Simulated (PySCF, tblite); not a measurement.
**C₄H₁₁AlFN: geometry, infrared bands and NMR shifts**

Aim: predict the infrared bands and NMR shifts of C₄H₁₁AlFN (`[NH3+][AlH2-][C@@H]1CC[C@@H]1F`).

Programs: tblite 0.8.0 and PySCF 2.14.0, with density-fitted response routines of our own. Each step states its level of theory. These are calculated values for one molecule in the gas phase, unless marked as measured. Atoms count from 0, in the outputs and in this text.

**1. Starting geometry**

18 atoms, charge 0, multiplicity 1; geometry from: force field or distance geometry start.

Bonds of the start (Å): N0–Al1 1.91, Al1–C2 1.97, C2–C3 1.54, C3–C4 1.52, C4–C5 1.52, C5–F6 1.38, C5–C2 1.54, N0–H7 1.04, N0–H8 1.05, N0–H9 1.04, Al1–H10 1.61, Al1–H11 1.62, C2–H12 1.13, C3–H13 1.10, C3–H14 1.11, C4–H15 1.10, C4–H16 1.09, C5–H17 1.09.

**2. Optimising the geometry with GFN2-xTB**

Job settings and geometry (Å):

```
{"job": {"kind": "relax", "xc": "GFN2-xTB", "basis": "xTB"}, "charge": 0, "multiplicity": 1}
N      2.282200    -0.069100    -0.851200
Al     1.476200    -0.306900     0.861900
C     -0.489400    -0.241600     0.798600
C     -1.115800    -0.790300    -0.491800
C     -2.174700     0.284100    -0.291700
C     -1.055500     1.103800     0.323000
F     -0.320800     1.708700    -0.669500
H      2.053400    -0.856500    -1.494400
H      1.947500     0.824300    -1.292200
H      3.306300    -0.054800    -0.693100
H      2.006800     0.789100     1.908600
H      1.853800    -1.772900     1.432400
H     -1.028800    -0.582800     1.731600
H     -1.523200    -1.813000    -0.406200
H     -0.422500    -0.606400    -1.332900
H     -2.590200     0.683500    -1.224000
H     -2.880600    -0.005600     0.490100
H     -1.333500     1.712700     1.189200
```

The run is started by

```
> OMP_NUM_THREADS=1 python probes_run.py task.json out
```

This one command runs all jobs of the session in turn.

What it wrote:

```text
step      E/eV     max force
  0    -621.58073    2.932
  1    -621.91342    2.089
  2    -622.18410    0.941
  3    -622.31056    0.801
  4    -622.37899    0.681
  5    -622.42567    0.507
  6    -622.46215    0.483
  7    -622.48763    0.302
  8    -622.49977    0.258
  9    -622.51189    0.285
 10    -622.53118    0.472
 11    -622.55442    0.505
 12    -622.57390    0.345
 13    -622.58520    0.224
 14    -622.59242    0.238
 15    -622.59892    0.293
 16    -622.60382    0.209
 17    -622.60748    0.154
 18    -622.61104    0.139
 19    -622.61508    0.200
 20    -622.61949    0.209
 21    -622.62361    0.153
 22    -622.62740    0.139
 23    -622.63149    0.211
 24    -622.63641    0.263
 25    -622.64172    0.239
 26    -622.64688    0.177
 27    -622.65218    0.163
 28    -622.65851    0.215
 29    -622.66648    0.242
 30    -622.67485    0.271
 31    -622.68181    0.259
 32    -622.68730    0.182
 33    -622.69202    0.188
 34    -622.69501    0.265
 35    -622.70059    0.263
 36    -622.70409    0.156
 37    -622.70780    0.139
 38    -622.70926    0.126
 39    -622.71401    0.194
 40    -622.71753    0.205
 41    -622.72114    0.141
 42    -622.72356    0.125
 43    -622.72484    0.179
 44    -622.72679    0.102
 45    -622.72824    0.091
 46    -622.73015    0.080
 47    -622.73132    0.071
 48    -622.73263    0.085
 49    -622.73388    0.097
 50    -622.73553    0.094
 51    -622.73725    0.112
 52    -622.73894    0.100
 53    -622.74035    0.075
 54    -622.74156    0.078
 55    -622.74273    0.075
 56    -622.74410    0.076
 57    -622.74576    0.099
 58    -622.74775    0.118
 59    -622.74994    0.124
 60    -622.75260    0.104
 61    -622.75512    0.103
 62    -622.75701    0.088
 63    -622.75878    0.084
 64    -622.76018    0.085
 65    -622.76149    0.093
 66    -622.76294    0.092
 67    -622.76433    0.096
 68    -622.76556    0.068
 69    -622.76637    0.064
 70    -622.76722    0.058
 71    -622.76823    0.079
 72    -622.76972    0.097
 73    -622.77120    0.081
 74    -622.77241    0.086
 75    -622.77336    0.106
 76    -622.77431    0.080
 77    -622.77525    0.075
 78    -622.77630    0.068
 79    -622.77697    0.050
 80    -622.77743    0.046
 81    -622.77780    0.046
 82    -622.77824    0.047
 83    -622.77887    0.060
 84    -622.77969    0.057
 85    -622.78036    0.065
 86    -622.78077    0.039
 87    -622.78102    0.046
 88    -622.78125    0.045
 89    -622.78160    0.050
 90    -622.78198    0.038
 91    -622.78236    0.039
 92    -622.78270    0.038
 93    -622.78310    0.046
 94    -622.78365    0.052
 95    -622.78431    0.052
 96    -622.78487    0.046
 97    -622.78523    0.047
 98    -622.78551    0.050
 99    -622.78586    0.049
100    -622.78657    0.049
101    -622.78712    0.056
102    -622.78766    0.050
103    -622.78806    0.054
104    -622.78847    0.055
105    -622.78897    0.053
106    -622.78947    0.043
107    -622.78979    0.037
108    -622.78997    0.045
109    -622.79013    0.037
110    -622.79050    0.042
111    -622.79109    0.067
112    -622.79212    0.103
113    -622.79354    0.127
114    -622.79531    0.127
115    -622.79736    0.109
116    -622.79997    0.109
117    -622.80293    0.149
118    -622.79999    0.442
119    -622.80753    0.161
120    -622.80865    0.121
121    -622.81038    0.070
122    -622.81162    0.159
123    -622.81281    0.065
124    -622.81413    0.073
125    -622.81576    0.096
126    -622.81668    0.093
127    -622.81739    0.056
128    -622.81811    0.073
129    -622.81905    0.071
130    -622.81961    0.074
131    -622.82006    0.055
132    -622.82037    0.051
133    -622.82070    0.056
134    -622.82100    0.045
135    -622.82131    0.048
136    -622.82169    0.049
137    -622.82214    0.043
138    -622.82257    0.042
139    -622.82290    0.037
140    -622.82316    0.030
141    -622.82340    0.038
142    -622.82365    0.038
143    -622.82390    0.040
144    -622.82421    0.048
145    -622.82470    0.052
146    -622.82555    0.068
147    -622.82685    0.085
148    -622.82849    0.113
149    -622.83015    0.109
150    -622.83146    0.086
151    -622.83234    0.079
152    -622.83297    0.055
153    -622.83338    0.048
154    -622.83362    0.056
155    -622.83386    0.060
156    -622.83417    0.041
157    -622.83499    0.043
158    -622.83535    0.043
159    -622.83593    0.057
160    -622.83634    0.066
161    -622.83698    0.071
162    -622.83781    0.069
163    -622.83894    0.070
164    -622.84021    0.074
165    -622.84169    0.091
166    -622.84326    0.107
167    -622.84513    0.124
168    -622.84634    0.251
169    -622.84982    0.109
170    -622.85408    0.138
171    -622.85796    0.172
172    -622.86036    0.173
173    -622.86174    0.190
174    -622.86420    0.103
175    -622.86466    0.178
176    -622.86513    0.098
177    -622.86582    0.055
178    -622.86619    0.075
179    -622.86652    0.074
180    -622.86683    0.046
181    -622.86710    0.036
182    -622.86743    0.042
183    -622.86774    0.036
184    -622.86809    0.037
185    -622.86844    0.044
186    -622.86879    0.049
187    -622.86905    0.057
188    -622.86931    0.039
189    -622.86953    0.033
190    -622.86983    0.034
191    -622.87006    0.052
192    -622.87034    0.040
193    -622.87056    0.042
194    -622.87072    0.033
195    -622.87084    0.019
196    -622.87092    0.017
197    -622.87096    0.012
198    -622.87099    0.012
199    -622.87101    0.012
200    -622.87103    0.012
201    -622.87106    0.010
202    -622.87108    0.013
203    -622.87111    0.011
204    -622.87113    0.010
205    -622.87115    0.009
```

Hardware: 1 thread of Intel Xeon at 2.50GHz, shared host.

Along the way: (not every step is listed)

```csv
step,energy from step 0 (eV),largest force (eV/Å)
0,0.0000,2.9317
1,-0.3327,2.0891
2,-0.6034,0.9406
3,-0.7298,0.8010
4,-0.7983,0.6810
5,-0.8449,0.5075
6,-0.8814,0.4834
7,-0.9069,0.3022
8,-0.9190,0.2581
27,-1.0715,0.1633
46,-1.1494,0.0800
65,-1.1808,0.0930
84,-1.1990,0.0567
103,-1.2073,0.0545
122,-1.2309,0.1594
141,-1.2427,0.0377
160,-1.2556,0.0658
179,-1.2858,0.0744
198,-1.2903,0.0122
200,-1.2903,0.0121
201,-1.2903,0.0102
202,-1.2903,0.0127
203,-1.2904,0.0114
204,-1.2904,0.0104
205,-1.2904,0.0095
```

Distances of close pairs at the start and the end, largest changes first:

```csv
bond,before (Å),after (Å),change (Å)
N0–Al1,1.908,2.038,+0.130
Al1–C2,1.968,2.035,+0.068
Al1–H11,1.618,1.566,-0.052
Al1–H10,1.606,1.565,-0.041
N0–H8,1.051,1.019,-0.032
C2–H12,1.130,1.099,-0.031
C5–F6,1.375,1.402,+0.027
N0–H7,1.042,1.019,-0.023
```

The end geometry stands in the next job.

**3. Infrared spectrum with GFN2-xTB**

Job settings and geometry (Å):

```
{"job": {"kind": "ir", "xc": "GFN2-xTB", "basis": "xTB"}, "charge": 0, "multiplicity": 1}
N      2.306750     0.757315    -0.575735
Al     1.406908    -0.703418     0.525051
C     -0.487017    -0.115371     0.983645
C     -1.476867    -1.137414     0.361861
C     -1.776140    -0.121064    -0.745805
C     -1.139629     0.960852     0.113989
F     -0.251229     1.801140    -0.571429
H      1.789281     0.974960    -1.426156
H      2.330272     1.608979    -0.016465
H      3.261777     0.513806    -0.827960
H      2.440903    -0.666052     1.698614
H      1.466360    -1.849813    -0.540217
H     -0.664833     0.057219     2.054401
H     -2.345196    -1.350707     0.984391
H     -1.037947    -2.080377     0.024474
H     -1.173719    -0.306416    -1.634397
H     -2.817330     0.024070    -1.029764
H     -1.841102     1.638610     0.609847
```

What it wrote:

```text
mode    cm-1     km/mol
  1      42.4     20.49
  2      65.9      1.31
  3      93.3      3.81
  4     118.5      4.99
  5     178.1      8.68
  6     190.1      4.40
  7     266.6      5.25
  8     349.1     26.07
  9     375.1     12.17
 10     403.0     20.71
 11     438.7     17.40
 12     460.0     21.10
 13     522.8     77.96
 14     551.6     76.47
 15     645.5    109.80
 16     676.1    379.95
 17     768.0    587.84
 18     816.0     14.95
 19     892.7     47.77
 20     941.5     56.92
 21     993.3     18.11
 22     999.0     23.97
 23    1025.4     22.42
 24    1095.9     40.69
 25    1100.1      5.91
 26    1160.6     29.80
 27    1179.7      5.77
 28    1213.7      0.62
 29    1221.7      1.91
 30    1236.9    281.99
 31    1246.2      1.95
 32    1252.1      0.37
 33    1296.6     34.75
 34    1451.0      0.35
 35    1468.6     34.22
 36    1479.1     45.94
 37    1480.2      8.75
 38    1679.9    271.45
 39    1695.5    466.07
 40    2870.3     62.84
 41    2923.3     82.59
 42    2926.1     16.24
 43    2981.7     37.42
 44    2997.4     59.53
 45    3001.7     63.52
 46    3354.4     15.25
 47    3361.2     37.93
 48    3379.6     10.51
```

Hardware: 1 thread of Intel Xeon at 2.50GHz, shared host.

The strongest bands and the atoms that carry them (share of the mass-weighted mode):

```csv
cm⁻¹,km/mol,atoms
523,78.0,"H11 34 %, H10 21 %, H7 13 %, H8 11 %"
646,109.8,"H10 15 %, H11 12 %, F6 12 %, C5 11 %"
676,379.9,"H10 28 %, H11 26 %, C2 10 %"
768,587.8,"H11 45 %, H10 38 %, Al1 11 %"
1237,282.0,"H7 29 %, H8 29 %, H9 26 %, N0 15 %"
1680,271.4,H11 95 %
1696,466.1,H10 95 %
2923,82.6,H17 87 %
```

**4. Nuclear shieldings: PBE0/pcSseg-1**

Settings changed since step 3:

```diff
@@ -1,2 +1,2 @@
-{"job": {"kind": "ir", "xc": "GFN2-xTB", "basis": "xTB"}, "charge": 0, "multiplicity": 1}
+{"job": {"kind": "nmr", "xc": "PBE0", "basis": "pcSseg-1"}, "charge": 0, "multiplicity": 1}
 N      2.306750     0.757315    -0.575735
```

With the program's defaults for keys left out, this is: GIAO PBE0/pcSseg-1 NMR shielding, non-relativistic, gas phase.

What it wrote:

```text
coarse grid: 14936 points
cycle   1  E = -555.4378488997  dE =  5.742e-01  |g| = 5.817e-01  |ddm| = 3.628e+00
cycle   2  E = -555.4179751174  dE =  1.987e-02  |g| = 7.123e-01  |ddm| = 9.761e-01
cycle   3  E = -555.5106758817  dE = -9.270e-02  |g| = 5.366e-02  |ddm| = 5.352e-01
cycle   4  E = -555.5111053798  dE = -4.295e-04  |g| = 2.740e-02  |ddm| = 5.959e-02
cycle   5  E = -555.5112453187  dE = -1.399e-04  |g| = 7.277e-03  |ddm| = 2.617e-02
cycle   6  E = -555.5112566496  dE = -1.133e-05  |g| = 1.212e-03  |ddm| = 7.079e-03
cycle   7  E = -555.5112569529  dE = -3.034e-07  |g| = 4.292e-04  |ddm| = 1.302e-03
final grid: 138416 points
cycle   8  E = -555.5561737808  dE = -4.409e-05  |g| = 9.348e-03  |ddm| = 3.186e-02
cycle   9  E = -555.5561578312  dE =  1.595e-05  |g| = 1.288e-02  |ddm| = 1.795e-02
cycle  10  E = -555.5561941360  dE = -3.630e-05  |g| = 1.056e-03  |ddm| = 1.006e-02
cycle  11  E = -555.5561942901  dE = -1.541e-07  |g| = 3.207e-04  |ddm| = 9.105e-04
cycle  12  E = -555.5561943055  dE = -1.542e-08  |g| = 5.292e-05  |ddm| = 2.398e-04
cycle  13  E = -555.5561943060  dE = -5.004e-10  |g| = 1.628e-05  |ddm| = 5.914e-05
converged SCF energy = -555.5561943060

GIAO shielding tensors (ppm)
atom      isotropic    diamagn.    paramagn.     s11        s22        s33       span
  0 N      229.175     317.108     -87.932    212.379    227.411    247.736     35.356
  1 Al     407.739     795.273    -387.535    372.188    414.962    436.067     63.879
  2 C      159.757     251.472     -91.714    131.453    156.369    191.451     59.998
  3 C      171.012     248.889     -77.877    149.574    179.563    183.900     34.326
  4 C      153.813     252.760     -98.947    134.052    148.427    178.960     44.907
  5 C       87.578     241.660    -154.082     41.969     71.260    149.504    107.535
  6 F      332.993     478.180    -145.187    289.495    332.150    377.334     87.840
  7 H       28.855      31.176      -2.321     22.442     26.736     37.388     14.946
  8 H       29.268      30.013      -0.745     23.553     26.343     37.908     14.355
  9 H       29.811      27.763       2.048     24.007     24.593     40.832     16.825
 10 H       27.400      29.753      -2.353     24.050     25.727     32.424      8.374
 11 H       27.475      30.303      -2.829     24.860     26.150     31.414      6.555
 12 H       29.609      32.050      -2.441     26.223     27.460     35.145      8.922
 13 H       29.909      30.509      -0.600     26.451     27.135     36.141      9.689
 14 H       29.645      30.469      -0.824     25.205     28.306     35.423     10.218
 15 H       29.361      31.457      -2.096     27.188     28.033     32.862      5.674
 16 H       29.167      29.651      -0.484     25.537     26.378     35.586     10.048
 17 H       26.277      30.310      -4.034     22.203     26.986     29.641      7.437
```

Run time: 78 s. Hardware: 1 thread of Intel Xeon at 2.50GHz, shared host; peak memory 0.82 GiB.

The references, computed at this level on geometries of the same kind, shield at (ppm): 1H TMS 31.72, 13C TMS 186.9, 19F CFCl3 170.9, 15N NH3 267.7, 27Al AlH4- 490.0. Their shielding less the atom's gives the shift. The references are single molecules in the gas phase, so shifts against H2O, NH3, PH3, H3PO4 or CFCl3 are not on the usual liquid scales and can be off by tens of ppm. Shifts against hydride references such as AlH4− lie on their own scale. Atoms listed in one row are averaged.

```csv
atoms,environment,σ (ppm),δ (ppm)
C5,sp3 CH bonded to F,87.6,99.3
C4,sp3 CH2 in a ring,153.8,33.1
C2,sp3 CH bonded to Al,159.8,27.2
C3,sp3 CH2 in a ring,171.0,15.9
H17,hydrogen on an sp3 CH bonded to F,26.28,5.44
H10,"hydrogen on an aluminium bonded to C, N",27.40,4.32
H11,"hydrogen on an aluminium bonded to C, N",27.47,4.24
H16,hydrogen on an sp3 CH2 in a ring,29.17,2.55
"H7, H8, H9",hydrogen on a donor nitrogen of a Lewis adduct,29.31,2.41
H15,hydrogen on an sp3 CH2 in a ring,29.36,2.36
H12,hydrogen on an sp3 CH bonded to Al,29.61,2.11
H14,hydrogen on an sp3 CH2 in a ring,29.64,2.07
H13,hydrogen on an sp3 CH2 in a ring,29.91,1.81
N0,donor nitrogen of a Lewis adduct,229.2,38.6
Al1,"aluminium bonded to C, N, 2 H",407.7,82.2
F6,fluorine on an sp3 carbon,333.0,-162.0
```

The run also stored atomic charges by several schemes (e):

```csv
atoms,Mulliken,IAO,Hirshfeld,ESP fit
N0,-0.48,-0.61,-0.16,-0.66
Al1,0.81,0.61,0.34,0.70
C2,-0.63,-0.47,-0.19,-0.41
C3,-0.17,-0.25,-0.08,0.12
C4,-0.24,-0.28,-0.08,-0.36
C5,0.25,0.18,0.05,0.47
F6,-0.38,-0.36,-0.13,-0.38
```

Mayer bond orders: N0–Al1 0.39, Al1–C2 0.69, C2–C3 0.98, C3–C4 1.04, C4–C5 1.03, C5–F6 0.81, C5–C2 0.99.

Ring of atoms C2, C3, C4, C5: NICS(0) -2.0, NICS(1) -1.6, NICS(1)zz 1.5 ppm (means of both faces).

**5. What came out**

| quantity | value |
| --- | --- |
| strongest single infrared mode (GFN2-xTB) | 768 cm⁻¹, 588 km/mol |
| zero-point energy (GFN2-xTB) | 87.0 kcal/mol |
| 13C shifts against TMS (PBE0/pcSseg-1) | 99.3, 33.1, 27.2, 15.9 ppm |
| 1H shifts against TMS (PBE0/pcSseg-1, means over atoms taken as alike) | 5.44, 4.32, 4.24, 2.55, 2.41, 2.36, 2.11, 2.07, 1.81 ppm |
| 15N shifts against NH3 (PBE0/pcSseg-1) | 38.6 ppm |
| 27Al shifts against AlH4- (PBE0/pcSseg-1) | 82.2 ppm |
| 19F shifts against CFCl3 (PBE0/pcSseg-1) | -162.0 ppm |

In words: The optimisation took 205 steps and gained 1.290 eV; among the close pairs (by a distance rule), N0–Al1 changed most, from 1.908 to 2.038 Å. No mode is imaginary among the 48: a minimum at this level. The strongest single mode, at 768 cm⁻¹, moves mainly H11 and H10. GFN2-xTB is a fitted tight-binding method: band positions and strengths are rough. Its intensities can rank the bands wrongly. C5 (sp3 CH bonded to F) lies farthest downfield among carbon, at 99.3 ppm; pulled downfield by the heteroatom. The most deshielded hydrogen is H17 (hydrogen on an sp3 CH bonded to F), at 5.44 ppm: its carbon carries F, hence the downfield position. At PBE0/pcSseg-1: Shielding is most anisotropic at C5 (span 108 ppm, paramagnetic term -154 ppm).
